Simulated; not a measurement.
Task: a single point in a Gaussian basis of CaRb, with the program's Python interface. Give the script and its output. Use: LC-wPBE, def2-TZVP basis, multiplicity 2.

Contents of `carb.xyz`:
```text
2

Rb    0.00000    0.00000    0.00000
Ca    0.00000    0.00000    3.65000
```

`carb.py`
```python
'''Electronic structure of the CaRb molecule.'''

from pathlib import Path
import json
import logging
import sys

import dft as az

logging.basicConfig(stream=sys.stdout, format='%(levelname)s:%(name)s:%(message)s')
log = logging.getLogger('dft_job')
log.setLevel(logging.INFO)

molecule = az.Crystal.molecule_from_extxyz('carb.xyz')

model = (
    molecule.calculation()
    .basis(gaussian='def2-TZVP')
    .functional('LC-wPBE')
    .spin('collinear', total=1)
    .orbitals()
)
res = model.run(runs_dir='runs')
rep = res.report

log.info(f'E = {rep["free_energy_ev"]:.6f} eV = {rep["free_energy_ev"] / 27.211386246:.7f} Ha')
print('converged:', rep['converged'], ' doubts:', rep['published_state_doubts'] or 'none')

lines = Path(rep['orbitals_path']).read_text().splitlines()
field_of = lambda key: [line.split('=')[1].strip() for line in lines if line.startswith(key)]
orbitals = [(27.211386 * float(e), s, float(n)) for e, s, n in zip(field_of('Ene='), field_of('Spin='), field_of('Occup='))]
homo = max(e for e, _, n in orbitals if n > 0.5)
lumo = min(e for e, _, n in orbitals if n < 0.5)
log.info(f'HOMO {homo:.3f} eV, LUMO {lumo:.3f} eV, gap {lumo - homo:.3f} eV')
with open('carb.json', 'w') as handle:
    json.dump({k: rep[k] for k in ('free_energy_ev', 'reference_energy_ev', 'n_occupied', 'n_virtual')}, handle, indent=1)
```

```console
$ python carb.py
INFO:dft_job:E = -19088.577698 eV = -701.4922917 Ha
converged: True  doubts: none
INFO:dft_job:HOMO -4.016 eV, LUMO -0.102 eV, gap 3.915 eV
```

File `carb.json` afterwards:
```json
{
 "free_energy_ev": -19088.57769820304,
 "reference_energy_ev": -19088.57769820304,
 "n_occupied": [
  15,
  14
 ],
 "n_virtual": [
  54,
  55
 ]
}
```

Notes:
- Total energies depend on the basis set; only differences at equal settings carry meaning.
- The geometry is a force-field or estimated start, not a minimum of this method, and the basis set is short of its limit.
- def2 sets replace the cores of elements past krypton by effective core potentials.
- The species is open-shell (spin multiplicity 2).
- The expectation value of S² is noticeably off S(S+1) in at least one run, so that state is spin-contaminated.
- Levels such as HOMO and LUMO are orbital energies: with these approximate functionals they aren't the ionisation energy and electron affinity, and their gap isn't the fundamental gap.
- The spin state was assumed, and another may lie lower.
- Hardware and time: 10 s on 1 thread of Arm Neoverse V2, with other jobs on the host, peak memory 0.26 GiB.

(Lines on the test bed's own set-up are left out of the output.)
